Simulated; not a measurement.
# NbC3: the cost of one run

Program: an electronic-structure code. Level of theory: DFT PBE, scalar-relativistic, plane waves, PAW. These are calculated values, not measurements.

## Step 1: The structure to begin with

Symmetry: R-3c, No. 167, trigonal system. Conventional cell: a = 4.873 Å, b = 4.873 Å, c = 12.302 Å, α = 90.00°, β = 90.00°, γ = 120.00°. Around Nb (site symmetry -3) lie 6 C at 1.78 Å. Around C (site symmetry 2) lie 2 Nb at 1.78 Å.

Structure file:

```
Nb C
1.0
     2.43662    1.40679    4.10056
    -2.43662    1.40679    4.10056
     0.00000   -2.81357    4.10056
Nb C
2 6
Direct
  0.50000 0.50000 0.50000
  0.00000 0.00000 0.00000
  0.17750 0.32250 0.75000
  0.75000 0.17750 0.32250
  0.32250 0.75000 0.17750
  0.82250 0.67750 0.25000
  0.25000 0.82250 0.67750
  0.67750 0.25000 0.82250
```

This is candidate A: AlF3 type (R-3c, No. 167).

(A quick probe on a coarse mesh, which set the mesh and smearing, is not shown.)

## Step 3: Rough relaxation on the coarse mesh (candidate A)

Input file input.yaml:

```yaml
crystal:
  lattice:
    - [2.4366247924, 1.4067859797, 4.1005564645]
    - [-2.4366247924, 1.4067859797, 4.1005564645]
    - [0.0, -2.8135719595, 4.1005564645]
  atoms:
    - { symbol: Nb, position: [0.5, 0.5, 0.5] }
    - { symbol: Nb, position: [0.0, 0.0, 0.0] }
    - { symbol: C, position: [0.1775, 0.3225, 0.75] }
    - { symbol: C, position: [0.75, 0.1775, 0.3225] }
    - { symbol: C, position: [0.3225, 0.75, 0.1775] }
    - { symbol: C, position: [0.8225, 0.6775, 0.25] }
    - { symbol: C, position: [0.25, 0.8225, 0.6775] }
    - { symbol: C, position: [0.6775, 0.25, 0.8225] }
basis:
  ecutwfc: 420
kpoints:
  mp_grid: { grid: [6, 6, 6] }
hamiltonian:
  xc: pbe
scf:
  occupations: { method: gaussian, width: 0.1 }
  lower_state_search: "off"
output:
  forces: true
  stress: true
  eigenvalues: true
relax:
  adjacent_minimum: "off"
  f_tol: 0.04
  max_steps: 70
  cell: { stress_tol: 0.4 }
```

Run with:

```sh
$ dft run input.yaml --threads 1 --pin off --max-ram 2560MiB --backend cpu --events-out ev --progress --plain --runs-dir out
```

Q: Estimate wall time and peak memory on 1 thread of Intel Xeon Platinum 8259CL at 2.50GHz (Skylake/Cascade Lake), shared host.

About 6.1 min, with a peak of 0.59 GiB.
